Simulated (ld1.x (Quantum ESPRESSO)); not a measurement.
# Pseudopotential generation for lutetium: ultrasoft, PBE, part 2 of 2

Task: generate the file, and judge it by its errors in other configurations, its logarithmic derivatives, its ghosts and its cutoff.

ld1.x (Quantum ESPRESSO) 7.5; PBE, scalar-relativistic. The steps go on from the part before.

### Step 3. Transferability test

Input file Lu.test.in:

```
 &input
   title='Lu', zed=71., rel=1, dft='PBE', iswitch=2,
   config='[Xe] 4f14 5d1 6s2 6p0'
 /
 &test
   file_pseudo='Lu.UPF', nconf=8,
   configts(1)='4f14 5p6 5d1 6s2 6p0',
   configts(2)='4f14 5p6 5d1 6s1 6p0',
   configts(3)='4f14 5p6 5d1 6s0 6p0',
   configts(4)='4f14 5p6 5d0 6s0 6p0',
   configts(5)='4f13 5p6 5d0 6s0 6p0',
   configts(6)='4f13 5p6 5d1 6s2 6p0',
   configts(7)='4f13 5p6 5d2 6s1 6p0',
   configts(8)='4f14 5p6 5d1 6s1 6p1'
 /
```

The run is started by

```bash
$ ld1.x < Lu.test.in > Lu.test.out
```

Lu.test.out, the pseudopotential blocks, each with the warnings that came before it:

```text
     ---------------------- Testing the pseudopotential ----------------------

     Lu
     scalar relativistic calculation

     atomic number is 71.00   valence charge is 23.00
     dft =PBE   lsd =0 sic =0 latt =0  beta=0.20 tr2=1.0E-14
     mesh =1271 r(mesh) = 100.71756 xmin = -7.00 dx = 0.01250

     n l     nl             e AE (Ry)        e PS (Ry)    De AE-PS (Ry)
     4 3     4F   1(14.00)       -0.70733       -0.70733        0.00000
     2 1     5P   1( 6.00)       -2.32704       -2.32704       -0.00000
     3 2     5D   1( 1.00)       -0.12857       -0.12857        0.00000
     1 0     6S   1( 2.00)       -0.34244       -0.34244        0.00000
     3 1     6P   1( 0.00)       -0.09884       -0.09884       -0.00000

     eps = 3.7E-17  iter =  6

     Etot =  -29126.697660 Ry,  -14563.348830 Ha, -396288.910042 eV
     Etotps =  -478.262057 Ry,    -239.131029 Ha,   -6507.086780 eV

     Ekin =     613.197344 Ry,     306.598672 Ha,    8342.974883 eV
     Encl =    -963.247583 Ry,    -481.623791 Ha,  -13105.651011 eV
     Ehrt =     467.216536 Ry,     233.608268 Ha,    6356.804813 eV
     Ecxc =     -44.487498 Ry,     -22.243749 Ha,    -605.283244 eV
     Epseu=    -550.940856 Ry,    -275.470428 Ha,   -7495.932221 eV

     ---------------------- End of pseudopotential test ----------------------

     Warning: n=4, l=3 expected 0 nodes, found 1
     ---------------------- Testing the pseudopotential ----------------------

     Lu
     scalar relativistic calculation

     atomic number is 71.00   valence charge is 23.00
     dft =PBE   lsd =0 sic =0 latt =0  beta=0.20 tr2=1.0E-14
     mesh =1271 r(mesh) = 100.71756 xmin = -7.00 dx = 0.01250

     n l     nl             e AE (Ry)        e PS (Ry)    De AE-PS (Ry)
     4 3     4F   1(14.00)       -1.20018       -1.19705       -0.00313
     2 1     5P   1( 6.00)       -2.82057       -2.81904       -0.00153
     3 2     5D   1( 1.00)       -0.57837       -0.57807       -0.00030
     1 0     6S   1( 1.00)       -0.75043       -0.75025       -0.00018
     3 1     6P   1( 0.00)       -0.44222       -0.44196       -0.00026

     eps = 7.5E-15  iter = 16

     Etot =  -29126.156336 Ry,  -14563.078168 Ha, -396281.544964 eV
     Etotps =  -477.720593 Ry,    -238.860296 Ha,   -6499.719785 eV
     dEtot_ae =       0.541323 Ry
     dEtot_ps =       0.541464 Ry,   Delta E=      -0.000141 Ry

     Ekin =     613.244846 Ry,     306.622423 Ha,    8343.621189 eV
     Encl =    -951.959534 Ry,    -475.979767 Ha,  -12952.069287 eV
     Ehrt =     456.257524 Ry,     228.128762 Ha,    6207.699858 eV
     Ecxc =     -44.184880 Ry,     -22.092440 Ha,    -601.165922 eV
     Epseu=    -551.078549 Ry,    -275.539274 Ha,   -7497.805622 eV

     ---------------------- End of pseudopotential test ----------------------

     ---------------------- Testing the pseudopotential ----------------------

     Lu
     scalar relativistic calculation

     atomic number is 71.00   valence charge is 23.00
     dft =PBE   lsd =0 sic =0 latt =0  beta=0.20 tr2=1.0E-14
     mesh =1271 r(mesh) = 100.71756 xmin = -7.00 dx = 0.01250

     n l     nl             e AE (Ry)        e PS (Ry)    De AE-PS (Ry)
     4 3     4F   1(14.00)       -1.78679       -1.77569       -0.01111  !
     2 1     5P   1( 6.00)       -3.40536       -3.39962       -0.00574  !
     3 2     5D   1( 1.00)       -1.10711       -1.10533       -0.00178
     1 0     6S   1( 0.00)       -1.21097       -1.20991       -0.00106
     3 1     6P   1( 0.00)       -0.83773       -0.83671       -0.00102

     eps = 1.5E-15  iter = 10

     Etot =  -29125.180370 Ry,  -14562.590185 Ha, -396268.266270 eV
     Etotps =  -476.744848 Ry,    -238.372424 Ha,   -6486.444105 eV
     dEtot_ae =       1.517289 Ry
     dEtot_ps =       1.517209 Ry,   Delta E=       0.000081 Ry

     Ekin =     613.406888 Ry,     306.703444 Ha,    8345.825883 eV
     Encl =    -938.578044 Ry,    -469.289022 Ha,  -12770.004835 eV
     Ehrt =     443.826527 Ry,     221.913263 Ha,    6038.567526 eV
     Ecxc =     -43.862359 Ry,     -21.931179 Ha,    -596.777795 eV
     Epseu=    -551.537861 Ry,    -275.768931 Ha,   -7504.054884 eV

     ---------------------- End of pseudopotential test ----------------------

     ---------------------- Testing the pseudopotential ----------------------

     Lu
     scalar relativistic calculation

     atomic number is 71.00   valence charge is 23.00
     dft =PBE   lsd =0 sic =0 latt =0  beta=0.20 tr2=1.0E-14
     mesh =1271 r(mesh) = 100.71756 xmin = -7.00 dx = 0.01250

     n l     nl             e AE (Ry)        e PS (Ry)    De AE-PS (Ry)
     4 3     4F   1(14.00)       -2.66105       -2.64790       -0.01315  !
     2 1     5P   1( 6.00)       -4.26010       -4.25048       -0.00962  !
     3 2     5D   1( 0.00)       -1.84397       -1.83812       -0.00585  !
     1 0     6S   1( 0.00)       -1.80314       -1.79822       -0.00492
     3 1     6P   1( 0.00)       -1.33444       -1.33515        0.00071

     eps = 3.0E-15  iter = 13

     Etot =  -29123.713530 Ry,  -14561.856765 Ha, -396248.308892 eV
     Etotps =  -475.281370 Ry,    -237.640685 Ha,   -6466.532473 eV
     dEtot_ae =       2.984130 Ry
     dEtot_ps =       2.980687 Ry,   Delta E=       0.003443 Ry

     Ekin =     615.387270 Ry,     307.693635 Ha,    8372.770349 eV
     Encl =    -918.441407 Ry,    -459.220704 Ha,  -12496.031937 eV
     Ehrt =     425.960103 Ry,     212.980052 Ha,    5795.482444 eV
     Ecxc =     -43.231907 Ry,     -21.615954 Ha,    -588.200061 eV
     Epseu=    -554.955429 Ry,    -277.477715 Ha,   -7550.553269 eV

     ---------------------- End of pseudopotential test ----------------------

     BEWARE! Errors in PS-KS equations
     Warning: n=1, l=0 expected 0 nodes, found 6
     Warning: n=2, l=1 expected 0 nodes, found 1
     Warning: n=3, l=1 expected 1 nodes, found 4
     ---------------------- Testing the pseudopotential ----------------------

     Lu
     scalar relativistic calculation

     atomic number is 71.00   valence charge is 23.00
     dft =PBE   lsd =0 sic =0 latt =0  beta=0.20 tr2=1.0E-14
     mesh =1271 r(mesh) = 100.71756 xmin = -7.00 dx = 0.01250

     n l     nl             e AE (Ry)        e PS (Ry)    De AE-PS (Ry)
     4 3     4F   1(13.00)       -4.23056       -2.89466       -1.33590  !
     2 1     5P   1( 6.00)       -5.48718       -1.90827       -3.57891  !
     3 2     5D   1( 0.00)       -2.83959       -2.83959        0.00000
     1 0     6S   1( 0.00)       -2.55530       -2.55530        0.00000
     3 1     6P   1( 0.00)       -1.98742       -1.98742        0.00000

     eps = 7.8E-16  iter = 21

     Etot =  -29120.279998 Ry,  -14560.139999 Ha, -396201.593307 eV
     Etotps =   -49.080144 Ry,     -24.540072 Ha,    -667.769373 eV
     dEtot_ae =       6.417662 Ry
     dEtot_ps =     429.181913 Ry,   Delta E=    -422.764252 Ry

     Ekin =     -49.080144 Ry,     -24.540072 Ha,    -667.769373 eV
     Encl =       0.000000 Ry,       0.000000 Ha,       0.000000 eV
     Ehrt =       0.000000 Ry,       0.000000 Ha,       0.000000 eV
     Ecxc =       0.000000 Ry,       0.000000 Ha,       0.000000 eV

     ---------------------- End of pseudopotential test ----------------------

     ---------------------- Testing the pseudopotential ----------------------

     Lu
     scalar relativistic calculation

     atomic number is 71.00   valence charge is 23.00
     dft =PBE   lsd =0 sic =0 latt =0  beta=0.20 tr2=1.0E-14
     mesh =1271 r(mesh) = 100.71756 xmin = -7.00 dx = 0.01250

     n l     nl             e AE (Ry)        e PS (Ry)    De AE-PS (Ry)
     4 3     4F   1(13.00)       -1.91673       -1.99452        0.07779  !
     2 1     5P   1( 6.00)       -3.23266       -3.29338        0.06072  !
     3 2     5D   1( 1.00)       -0.79252       -0.80238        0.00986  !
     1 0     6S   1( 2.00)       -0.86047       -0.85708       -0.00338
     3 1     6P   1( 0.00)       -0.50574       -0.49153       -0.01421  !

     eps = 6.7E-15  iter = 18

     Etot =  -29125.408616 Ry,  -14562.704308 Ha, -396271.371708 eV
     Etotps =  -476.942143 Ry,    -238.471072 Ha,   -6489.128440 eV
     dEtot_ae =       1.289044 Ry
     dEtot_ps =       1.319914 Ry,   Delta E=      -0.030870 Ry

     Ekin =     598.331446 Ry,     299.165723 Ha,    8140.714042 eV
     Encl =    -936.806490 Ry,    -468.403245 Ha,  -12745.901616 eV
     Ehrt =     441.927866 Ry,     220.963933 Ha,    6012.734923 eV
     Ecxc =     -43.078739 Ry,     -21.539369 Ha,    -586.116103 eV
     Epseu=    -537.316226 Ry,    -268.658113 Ha,   -7310.559686 eV

     ---------------------- End of pseudopotential test ----------------------

     ---------------------- Testing the pseudopotential ----------------------

     Lu
     scalar relativistic calculation

     atomic number is 71.00   valence charge is 23.00
     dft =PBE   lsd =0 sic =0 latt =0  beta=0.20 tr2=1.0E-14
     mesh =1271 r(mesh) = 100.71756 xmin = -7.00 dx = 0.01250

     n l     nl             e AE (Ry)        e PS (Ry)    De AE-PS (Ry)
     4 3     4F   1(13.00)       -1.73923       -1.79572        0.05648  !
     2 1     5P   1( 6.00)       -3.06897       -3.11620        0.04723  !
     3 2     5D   1( 2.00)       -0.68225       -0.68369        0.00144
     1 0     6S   1( 1.00)       -0.79500       -0.78864       -0.00636  !
     3 1     6P   1( 0.00)       -0.46395       -0.44933       -0.01462  !

     eps = 4.0E-15  iter = 17

     Etot =  -29125.317837 Ry,  -14562.658919 Ha, -396270.136606 eV
     Etotps =  -476.861435 Ry,    -238.430717 Ha,   -6488.030346 eV
     dEtot_ae =       1.379822 Ry
     dEtot_ps =       1.400622 Ry,   Delta E=      -0.020800 Ry

     Ekin =     597.450956 Ry,     298.725478 Ha,    8128.734363 eV
     Encl =    -941.293213 Ry,    -470.646606 Ha,  -12806.946592 eV
     Ehrt =     445.929097 Ry,     222.964548 Ha,    6067.174442 eV
     Ecxc =     -43.309985 Ry,     -21.654993 Ha,    -589.262368 eV
     Epseu=    -535.638289 Ry,    -267.819145 Ha,   -7287.730191 eV

     ---------------------- End of pseudopotential test ----------------------

     ---------------------- Testing the pseudopotential ----------------------

     Lu
     scalar relativistic calculation

     atomic number is 71.00   valence charge is 23.00
     dft =PBE   lsd =0 sic =0 latt =0  beta=0.20 tr2=1.0E-14
     mesh =1271 r(mesh) = 100.71756 xmin = -7.00 dx = 0.01250

     n l     nl             e AE (Ry)        e PS (Ry)    De AE-PS (Ry)
     4 3     4F   1(14.00)       -0.81398       -0.81708        0.00310
     2 1     5P   1( 6.00)       -2.43415       -2.43292       -0.00122
     3 2     5D   1( 1.00)       -0.20902       -0.20853       -0.00049
     1 0     6S   1( 1.00)       -0.40451       -0.40468        0.00017
     3 1     6P   1( 1.00)       -0.14565       -0.14558       -0.00007

     eps = 9.1E-15  iter = 11

     Etot =  -29126.446353 Ry,  -14563.223176 Ha, -396285.490839 eV
     Etotps =  -478.010561 Ry,    -239.005281 Ha,   -6503.665007 eV
     dEtot_ae =       0.251307 Ry
     dEtot_ps =       0.251496 Ry,   Delta E=      -0.000189 Ry

     Ekin =     614.806999 Ry,     307.403499 Ha,    8364.875353 eV
     Encl =    -960.749955 Ry,    -480.374978 Ha,  -13071.669061 eV
     Ehrt =     464.815937 Ry,     232.407969 Ha,    6324.143003 eV
     Ecxc =     -44.388805 Ry,     -22.194403 Ha,    -603.940464 eV
     Epseu=    -552.494737 Ry,    -276.247368 Ha,   -7517.073837 eV

     ---------------------- End of pseudopotential test ----------------------
```

1 test gave no usable energy difference (4f13 5p6 5d0 6s0 6p0).

Excitation and ionisation energies from 4f14 5p6 5d1 6s2 6p0, with the error of the potential. A star marks tests that logged a warning.

| valence configuration | charge | ΔE all-electron (eV) | error AE − PS (meV) |
| --- | --- | --- | --- |
| 4f14 5p6 5d1 6s1 6p0 * | +1 | 7.365 | -1.9 |
| 4f14 5p6 5d1 6s0 6p0 | +2 | 20.644 | +1.1 |
| 4f14 5p6 5d0 6s0 6p0 | +3 | 40.601 | +47 |
| 4f13 5p6 5d1 6s2 6p0 | +1 | 17.538 | -420 |
| 4f13 5p6 5d2 6s1 6p0 | +1 | 18.773 | -283 |
| 4f14 5p6 5d1 6s1 6p1 | 0 | 3.419 | -2.6 |

### Step 4. Logarithmic derivatives

Taken from the files of the generation run. The phase is arctan(r·u′/u) with u = r·R, unwrapped, with energies in Ry. A pole is an energy at which the radial function vanishes at the test radius. The pseudo phase is shifted by a multiple of π to meet the all-electron one at the reference energy. Levels narrower than the energy grid can be missing from the poles. The last column is the largest difference on the grid between −1 and +1 Ry.

```tsv
channel	radius (bohr)	reference (Ry)	poles AE	poles PS	window around the reference with phases within 0.05 rad (Ry)	largest difference near zero (rad)
s	3.56	-0.34	0.62	0.62, 1.54	below 1.5	0.000
p	3.56	-0.10	-2.31, 1.57	-2.31, 1.57	below 3.3	0.000
d	3.56	-0.13	0.18, 3.37	0.18, 2.78	below 2.6	0.002
f	3.56	-0.71	-0.71, 2.35	-0.71, 2.35	the whole range	0.008
```

Phases (rad) along the scan:

```
E (Ry)    f AE    f PS    s AE    s PS
 -4.00   1.438   1.438   1.419   1.417
 -3.52   1.430   1.431   1.406   1.405
 -3.04   1.421   1.421   1.389   1.389
 -2.56   1.410   1.410   1.367   1.367
 -2.08   1.396   1.396   1.335   1.334
 -1.60   1.378   1.378   1.280   1.280
 -1.12   1.351   1.352   1.161   1.161
 -0.64  -1.806  -1.806   0.692   0.692
 -0.16  -1.883  -1.882  -1.070  -1.070
  0.32  -2.013  -2.011  -1.481  -1.481
  0.80  -2.454  -2.446  -1.609  -1.610
  1.28  -4.000  -3.987  -1.698  -1.705
  1.76  -4.529  -4.526  -1.808  -4.920
  2.24  -4.688  -4.687  -2.058  -5.139
  2.72  -4.788  -4.788  -3.268  -6.115
  3.20  -4.906  -4.906  -4.314  -7.399
  3.68  -5.223  -5.222  -4.527  -7.655
  4.16  -7.036  -7.026  -4.613  -7.751
  4.64  -7.617  -7.612  -4.663  -7.806
```

### Step 5. Cutoff and ghost test in a Bessel basis

A separate test, outside the generator: the pseudo-atom's Hamiltonian at the reference potential is diagonalised in spherical Bessel functions j_l(qr) that vanish at 20 bohr, with q² up to the cutoff.

Even at 400 Ry an occupied level stays 19 mRy from its reference, so no cutoffs are read. The ghost test is not conclusive.

### Step 6. Outcome

The summary covers parts 1 to 2.

| quantity | value |
| --- | --- |
| cutoffs | not determined |
| bound ghosts | not determined |
| largest test error (AE − PS) | -420 meV, for 4f13 5p6 5d1 6s2 6p0 (1 test unsolved) |
| largest phase difference near zero energy, channels read | 0.008 rad |
| lowest eigenvalue of the overlap (Bessel basis) | 0.107 (p) |
| density cutoff estimated by the generator | 2271 Ry |

By total energies transferability is poor: the largest error is 420 meV on 17.5 eV, for 4f13 5p6 5d1 6s2 6p0. Of the tests 1 gave no usable energy difference, which is a warning in itself. Even at 400 Ry an occupied level stays 19 mRy from its reference, so no cutoffs are read. Ghosts could not be judged. Near zero energy the phases of the channels with partial waves agree within 0.008 rad. The pseudo curves have a pole with no partner nearby in the atom's: s at 1.54 Ry. At positive energy that is a spurious or a displaced resonance. All of this concerns the isolated atom, not yet a solid.

The run behind this took 3.1 s (wall time) on one thread of Arm Neoverse V1. The machine was shared with other jobs.
